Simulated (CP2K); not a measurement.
# C3H7BFP (SMILES F[C@@H]1C[C@H]1BP): a chain of runs

Wanted: a geometry optimisation (GFN1-xTB), then a structure relaxation, then a band of images between two shapes (GFN1-xTB) of C3H7BFP. 

The results are computed with CP2K 2026.2.

5 further runs of the same task are left out: 1 that didn't finish, 4 set aside as unsound or not needed.

### 1 Starting point

C3H7BFP has 13 atoms, charge 0, and is taken as a singlet. SMILES: `F[C@@H]1C[C@H]1BP`. The shape is that of a GFN2-xTB optimisation. This is one conformer, not always the lowest. The run starts from this shape.

Bond lengths: F1–C2 1.362 Å, C2–C3 1.476 Å, C2–C4 1.515 Å, C3–C4 1.527 Å, C4–B5 1.546 Å, B5–P6 1.867 Å, C2–H7 1.082 Å, C3–H8 1.078 Å, C3–H9 1.079 Å, C4–H10 1.087 Å, B5–H11 1.172 Å, P6–H12 1.380 Å, P6–H13 1.381 Å. Some angles: F1–C2–C3 118.5°, F1–C2–C4 117.1°, C3–C2–C4 61.4°, C2–C3–C4 60.6°, C2–C4–C3 58.1°, C2–C4–B5 119.7°, C3–C4–B5 121.7°, C4–B5–P6 120.4°, F1–C2–H7 109.9°, C3–C2–H7 121.9°.

### 2 A geometry optimisation at GFN1-xTB (run 1)

molecule.xyz reads:

```xyz
13

F      0.538360    -0.094630     2.606970
C      0.250290    -0.689890     1.416390
C      1.361650    -0.987360     0.491320
C      0.401210     0.155540     0.168280
B     -0.644800     0.042060    -0.964140
P     -1.103080     1.539160    -1.982080
H     -0.591860    -1.359880     1.533230
H      1.302900    -1.886130    -0.101870
H      2.359270    -0.716050     0.799980
H      0.820580     1.134360     0.384820
H     -1.067800    -1.008840    -1.265890
H     -2.467710     1.362100    -2.085640
H     -1.159010     2.509550    -1.001360
```

qs.inp reads:

```
&GLOBAL
 PROJECT_NAME qs
 RUN_TYPE GEO_OPT
 PRINT_LEVEL LOW
&END GLOBAL

&FORCE_EVAL
 METHOD Quickstep
 &DFT
  &QS
   METHOD XTB
   EPS_DEFAULT 1.0E-10
   &XTB
    GFN_TYPE 1
    CHECK_ATOMIC_CHARGES F
   &END XTB
  &END QS
  &POISSON
   PERIODIC NONE
   POISSON_SOLVER ANALYTIC
  &END POISSON
  &SCF
   SCF_GUESS ATOMIC
   EPS_SCF 1.0E-06
   MAX_SCF 150
   &DIAGONALIZATION
    ALGORITHM STANDARD
   &END DIAGONALIZATION
   &MIXING
    METHOD BROYDEN_MIXING
    ALPHA 0.3
    NBUFFER 8
   &END MIXING
  &END SCF
  &PRINT
   &MOMENTS
    PERIODIC F
    REFERENCE COM
    MAX_MOMENT 1
   &END MOMENTS
   &MULLIKEN OFF
   &END MULLIKEN
   &HIRSHFELD OFF
   &END HIRSHFELD
  &END PRINT
 &END DFT
 &SUBSYS
  ! box in angstrom
  &CELL
   ABC 20.8 20.4 20.7
   PERIODIC NONE
  &END CELL
  &TOPOLOGY
   COORD_FILE_NAME molecule.xyz
   COORD_FILE_FORMAT XYZ
   &CENTER_COORDINATES
   &END CENTER_COORDINATES
  &END TOPOLOGY
 &END SUBSYS
&END FORCE_EVAL

! ionic moves
&MOTION
 &GEO_OPT
  OPTIMIZER BFGS
  MAX_ITER 100
  MAX_FORCE 4.5E-04
  RMS_FORCE 3.0E-04
 &END GEO_OPT
 ! extra output
 &PRINT
  &TRAJECTORY
   &EACH
    GEO_OPT 1
   &END EACH
  &END TRAJECTORY
  &FORCES ON
   &EACH
    GEO_OPT 1
   &END EACH
  &END FORCES
  &RESTART OFF
  &END RESTART
  &RESTART_HISTORY OFF
  &END RESTART_HISTORY
 &END PRINT
&END MOTION
```

Run with:

```console
$ OMP_NUM_THREADS=1 cp2k.psmp qs.inp > qs.out
```

The log of the run:

```text
CP2K| version string:                                       CP2K version 2026.2
[...]
 GLOBAL| Method name                                                        CP2K
[...]
 GLOBAL| Run type                                                        GEO_OPT
[...]
                             - Atoms:                                         13
[...]
                             - Spherical basis functions:                     43
[...]
 Number of electrons:                                                         34
[...]
     1 NoMix/Diag. 0.30E+00    0.0     0.38668044       -19.2034980590 -1.92E+01
[...]
  *** SCF run converged in    28 steps ***
[...]
 ENERGY| Total FORCE_EVAL ( QS ) energy [hartree]            -19.247886797851944
[...]
 OPT| Step number                                                              0
[...]
 OPT| Total energy [hartree]                                      -19.2478867979
[...]
 OPT| Step number                                                             13
[...]
 OPT| Total energy [hartree]                                      -19.2491841888
[...]
 OPT| Step number                                                             14
[...]
 OPT| Total energy [hartree]                                      -19.2491764533
[...]
 ***                    GEOMETRY OPTIMIZATION COMPLETED                      ***
[...]
    13 Broy./Diag. 0.30E+00    0.0     0.00000095       -19.2491728806  1.99E-06
  *** SCF run converged in    13 steps ***
[...]
 TB_DIPOLE| Moment [Debye]         -0.32846887      -0.50416986      -1.40974495
 TB_DIPOLE| Derivative [a.u.]       0.00000000       0.00000000       0.00000000
 ENERGY| Total FORCE_EVAL ( QS ) energy [hartree]            -19.249172880588546
[...]
```

Run time: 0.91 s. Hardware: 1 thread of Arm Neoverse V1, shared host.

Steps, from the record of the run:

```
step  energy from the first frame kept (eV)  largest force (eV/Å)
   1                                 0.0000                0.3320
   2                                -0.0064                0.1613
   3                                -0.0080                0.0650
   4                                -0.0083                0.0363
   5                                -0.0086                0.0141
   6                                -0.0088                0.0337
   7                                -0.0090                0.0440
   8                                -0.0091                0.0350
   9                                -0.0092                0.0148
  10                                -0.0093                0.0095
  11                                -0.0093                0.0116
  12                                -0.0093                0.0132
  13                                -0.0095                0.0073
  14                                -0.0093                0.0032
  15                                -0.0092                0.0032
```

After the run. Bond lengths: F1–C2 1.354 Å, C2–C3 1.472 Å, C2–C4 1.510 Å, C3–C4 1.528 Å, C4–B5 1.544 Å, B5–P6 1.902 Å, C2–H7 1.085 Å, C3–H8 1.083 Å, C3–H9 1.082 Å, C4–H10 1.087 Å, B5–H11 1.196 Å, P6–H12 1.390 Å, P6–H13 1.391 Å. Some angles: F1–C2–C3 117.4°, F1–C2–C4 115.9°, C3–C2–C4 61.6°, C2–C3–C4 60.4°, C2–C4–C3 58.0°, C2–C4–B5 118.9°, C3–C4–B5 121.2°, C4–B5–P6 121.9°, F1–C2–H7 110.7°, C3–C2–H7 122.3°.

### 3 A structure relaxation at GFN1-xTB (run 2)

molecule.xyz reads:

```xyz
13

F     -2.787402    -2.911641    -0.038783
C     -1.625047    -2.205416     0.031765
C     -1.395504    -1.343825     1.208342
C     -1.719355    -0.703097    -0.139845
B     -0.644800     0.042060    -0.964140
P     -1.103080     1.539160    -1.982080
H     -0.823737    -2.766735    -0.431462
H     -0.389139    -1.256368     1.586092
H     -2.164693    -1.309304     1.964175
H     -2.748944    -0.362668    -0.209870
H      0.483633    -0.258496    -0.860808
H     -2.467710     1.362100    -2.085640
H     -1.159010     2.509550    -1.001360
```

calc.inp reads:

```
&GLOBAL
    PROJECT calc
    RUN_TYPE GEO_OPT
    PRINT_LEVEL LOW
&END

&FORCE_EVAL
    METHOD QS
    &DFT
        # Quickstep
        &QS
            METHOD XTB
            EPS_DEFAULT 1.0E-10
            &XTB
                GFN_TYPE 1
                CHECK_ATOMIC_CHARGES F
            &END
        &END
        # isolated system
        &POISSON
            PERIODIC NONE
            POISSON_SOLVER ANALYTIC
        &END
        # SCF settings
        &SCF
            SCF_GUESS ATOMIC
            EPS_SCF 1.0E-06
            MAX_SCF 150
            &DIAGONALIZATION
                ALGORITHM STANDARD
            &END
            &MIXING
                METHOD BROYDEN_MIXING
                ALPHA 0.3
                NBUFFER 8
            &END
        &END
        &PRINT
            &MOMENTS
                PERIODIC F
                REFERENCE COM
                MAX_MOMENT 1
            &END
            &MULLIKEN OFF
            &END
            &HIRSHFELD OFF
            &END
        &END
    &END
    &SUBSYS
        &CELL
            ABC 19.3 21.4 20
            PERIODIC NONE
        &END
        &TOPOLOGY
            COORD_FILE_NAME molecule.xyz
            COORD_FILE_FORMAT XYZ
            &CENTER_COORDINATES
            &END
        &END
    &END
&END

&MOTION
    &GEO_OPT
        OPTIMIZER BFGS
        MAX_ITER 100
        MAX_FORCE 4.5E-04
        RMS_FORCE 3.0E-04
    &END
    &PRINT
        &TRAJECTORY
            &EACH
                GEO_OPT 1
            &END
        &END
        &FORCES ON
            &EACH
                GEO_OPT 1
            &END
        &END
        &RESTART OFF
        &END
        &RESTART_HISTORY OFF
        &END
    &END
&END
```

Run with:

```console
$ OMP_NUM_THREADS=1 cp2k.psmp calc.inp > calc.out
```

The log of the run:

```text
CP2K| version string:                                       CP2K version 2026.2
[...]
 GLOBAL| Method name                                                        CP2K
[...]
 GLOBAL| Run type                                                        GEO_OPT
[...]
                             - Atoms:                                         13
[...]
                             - Spherical basis functions:                     43
[...]
 Number of electrons:                                                         34
[...]
     1 NoMix/Diag. 0.30E+00    0.0     0.35393825       -19.1924706640 -1.92E+01
[...]
  *** SCF run converged in    54 steps ***
[...]
 ENERGY| Total FORCE_EVAL ( QS ) energy [hartree]            -19.239132661741770
[...]
 OPT| Step number                                                              0
[...]
 OPT| Total energy [hartree]                                      -19.2391326617
[...]
 OPT| Step number                                                             25
[...]
 OPT| Total energy [hartree]                                      -19.2490494134
[...]
 OPT| Step number                                                             26
[...]
 OPT| Total energy [hartree]                                      -19.2490518073
[...]
 ***                    GEOMETRY OPTIMIZATION COMPLETED                      ***
[...]
    21 Broy./Diag. 0.30E+00    0.0     0.00000047       -19.2490506535  1.74E-07
  *** SCF run converged in    21 steps ***
[...]
 TB_DIPOLE| Moment [Debye]          1.04204085       1.41083324       0.57378688
 TB_DIPOLE| Derivative [a.u.]       0.00000000       0.00000000       0.00000000
 ENERGY| Total FORCE_EVAL ( QS ) energy [hartree]            -19.249050653486073
[...]
```

It took 1.5 s on 1 thread of Arm Neoverse V1, shared host.

The path in brief:

```
step  energy from the first frame kept (eV)  largest force (eV/Å)
   1                                 0.0000                0.6847
   3                                -0.0292                0.1150
   5                                -0.0370                0.1796
   7                                -0.0509                0.3009
   9                                -0.0741                0.3580
  11                                -0.0966                0.3549
  13                                -0.1112                0.3953
  15                                -0.1230                0.1310
  17                                -0.1332                0.1089
  19                                -0.1419                0.1138
  21                                -0.1453                0.1023
  23                                -0.1473                0.0459
  25                                -0.1475                0.0142
  27                                -0.1475                0.0127
```

After the run. Bond lengths: F1–C2 1.353 Å, C2–C3 1.472 Å, C2–C4 1.512 Å, C3–C4 1.525 Å, C4–B5 1.544 Å, B5–P6 1.902 Å, C2–H7 1.085 Å, C3–H8 1.083 Å, C3–H9 1.082 Å, C4–H10 1.087 Å, B5–H11 1.197 Å, P6–H12 1.390 Å, P6–H13 1.390 Å. Some angles: F1–C2–C3 117.5°, F1–C2–C4 115.9°, C3–C2–C4 61.5°, C2–C3–C4 60.6°, C2–C4–C3 58.0°, C2–C4–B5 118.8°, C3–C4–B5 121.1°, C4–B5–P6 122.0°, F1–C2–H7 110.7°, C3–C2–H7 122.4°.

### 4 A band of images between two shapes at GFN1-xTB (band type CI-NEB, end cart set, images 7, spring 0.05 Eh/bohr^2) (run 3)

start.xyz reads:

```xyz
13

F     11.095096     9.942118    12.792141
C     10.785394     9.355324    11.612241
C     11.894389     9.057418    10.691502
C     10.948556    10.217100    10.382983
B      9.900057    10.115084     9.254447
P      9.439557    11.609776     8.171376
H      9.931388     8.694882    11.725189
H     11.826633     8.170188    10.074585
H     12.896779     9.323950    10.999763
H     11.375584    11.191094    10.609333
H      9.516295     9.020078     8.963856
H      8.068562    11.385954     8.136365
H      9.374348    12.564390     9.180394
```

end.xyz reads:

```xyz
13

F      8.344089     7.984080     9.977171
C      9.384935     8.826777    10.171954
C      9.390021     9.624615    11.409211
C      9.065156    10.301914    10.081565
B     10.080429    11.241723     9.395028
P      9.566819    12.437305     8.007859
H     10.293108     8.422700     9.736266
H     10.343576     9.846366    11.872208
H      8.567475     9.494505    12.100388
H      8.003221    10.492208     9.945217
H     11.239828    11.037420     9.609935
H      8.400329    12.922970     8.587793
H     10.348468    13.515920     8.404103
```

gas.inp reads:

```
&GLOBAL
    PROJECT gas
    RUN_TYPE BAND
    PRINT_LEVEL LOW
&END GLOBAL
&FORCE_EVAL
    METHOD QS
    &DFT
        &QS
            METHOD XTB
            EPS_DEFAULT 1.0E-10
            &XTB
                GFN_TYPE 1
                CHECK_ATOMIC_CHARGES F
            &END XTB
        &END QS
        &POISSON
            PERIODIC NONE
            POISSON_SOLVER ANALYTIC
        &END POISSON
        ! SCF settings
        &SCF
            SCF_GUESS ATOMIC
            EPS_SCF 1.0E-06
            MAX_SCF 150
            &DIAGONALIZATION
                ALGORITHM STANDARD
            &END DIAGONALIZATION
            &MIXING
                METHOD BROYDEN_MIXING
                ALPHA 0.3
                NBUFFER 8
            &END MIXING
        &END SCF
        &PRINT
            &MULLIKEN OFF
            &END MULLIKEN
            &HIRSHFELD OFF
            &END HIRSHFELD
        &END PRINT
    &END DFT
    ! structure
    &SUBSYS
        &CELL
            ABC 20.9 21.5 20.8
            PERIODIC NONE
        &END CELL
        &TOPOLOGY
            COORD_FILE_NAME start.xyz
            COORD_FILE_FORMAT XYZ
        &END TOPOLOGY
    &END SUBSYS
&END FORCE_EVAL
&MOTION
    &BAND
        BAND_TYPE CI-NEB
        NUMBER_OF_REPLICA 7
        K_SPRING 0.05
        ROTATE_FRAMES T
        ALIGN_FRAMES T
        &CONVERGENCE_CONTROL
            MAX_FORCE 0.001
            RMS_FORCE 0.0007
            MAX_DR 0.005
            RMS_DR 0.003
        &END CONVERGENCE_CONTROL
        &CI_NEB
            NSTEPS_IT 5
        &END CI_NEB
        &OPTIMIZE_BAND
            OPT_TYPE DIIS
            &DIIS
                MAX_STEPS 60
                N_DIIS 3
                NO_LS T
                STEPSIZE 1.0
                MAX_STEPSIZE 2.0
            &END DIIS
        &END OPTIMIZE_BAND
        &REPLICA
            COORD_FILE_NAME start.xyz
        &END REPLICA
        &REPLICA
            COORD_FILE_NAME end.xyz
        &END REPLICA
        &PROGRAM_RUN_INFO
            INITIAL_CONFIGURATION_INFO T
        &END PROGRAM_RUN_INFO
        &CONVERGENCE_INFO ON
        &END CONVERGENCE_INFO
    &END BAND
    ! extra output
    &PRINT
        &RESTART OFF
        &END RESTART
        &RESTART_HISTORY OFF
        &END RESTART_HISTORY
    &END PRINT
&END MOTION
```

Run with:

```console
$ OMP_NUM_THREADS=1 cp2k.psmp -i gas.inp -o gas.out
```

The log of the run:

```text
CP2K| version string:                                       CP2K version 2026.2
 CP2K| Input file name                                                   gas.inp

[... 143 lines left out ...]

 NEB| Interpolating Nr. 1 missing Replica; next between Replica Nr. 2 and 3.

 NEB|***************************************************************************
 NEB| Geometry for Replica Nr. 7 in Angstrom
 NEB|          F        11.071700840    9.965213500   12.775985930
 NEB|          C        10.776147682    9.365492134   11.599382321
 NEB|          C        11.897673036    9.032487101   10.708161908
[... 9 lines of this table left out ...]
 NEB|          H         9.374282461   12.046157279    8.365961570
 NEB|***************************************************************************

Program received signal SIGABRT: Process abort signal.

Backtrace for this error:
#0  0x475e4facf957 in ???
#1  0x475e70384cac in __pthread_kill_implementation
#2  0x475e7032bfb7 in raise
#3  0x475e70315d37 in abort
#4  0x475e501a2d83 in ???
#5  0x475e501a4297 in ???
#6  0x475e510799ab in ???
#7  0x475e51083c7b in ???
#8  0x475e50ef555b in ???
#9  0x475e4fd84d13 in ???
#10  0x475e4fb7a0cf in ???
#11  0x475e4fb75f43 in ???
#12  0x475e4fb769cb in ???
#13  0x475e52134dcb in ???
#14  0x475e516c83e7 in ???
#15  0x475e516b2c0b in ???
#16  0x475e516b7233 in ???
#17  0x475e50456e23 in ???
#18  0x475e50459d0b in ???
#19  0x475e4fb70db3 in ???
#20  0x475e4fb6ef13 in ???
#21  0x475e70316573 in __libc_start_call_main
#22  0x475e70316657 in __libc_start_main_impl
#23  0x475e4fb6f06f in ???
#24  0xffffffffffffffff in ???
```

It took 0.74 s on 1 thread of Arm Neoverse V1, shared host; peak memory 0.17 GiB.

The program stopped with an error.

### 5 Summary of results

| quantity | value |
| --- | --- |
| run 1, GFN1-xTB: total energy at the end | -19.24917 Eh |
| run 1, GFN1-xTB: dipole moment (from atomic charges alone) | 1.53 D |
| run 1, GFN1-xTB: dispersion energy | -11.94 kJ/mol |
| run 2, GFN1-xTB: total energy at the end | -19.24905 Eh |
| run 2, GFN1-xTB: dipole moment (from atomic charges alone) | 1.85 D |
| run 3, GFN1-xTB | no result (crashed) |

**Reading.** The dipole (run 1, GFN1-xTB) comes from point charges on the atoms alone, without atomic dipoles, so it is partial. The optimisation (run 1, GFN1-xTB) took 14 steps and changed the energy by -0.035 eV. The dipole (run 2, GFN1-xTB) comes from point charges on the atoms alone, without atomic dipoles, so it is partial. The optimisation (run 2, GFN1-xTB) took 26 steps and changed the energy by -0.270 eV. 1 of the 3 runs did not end normally.
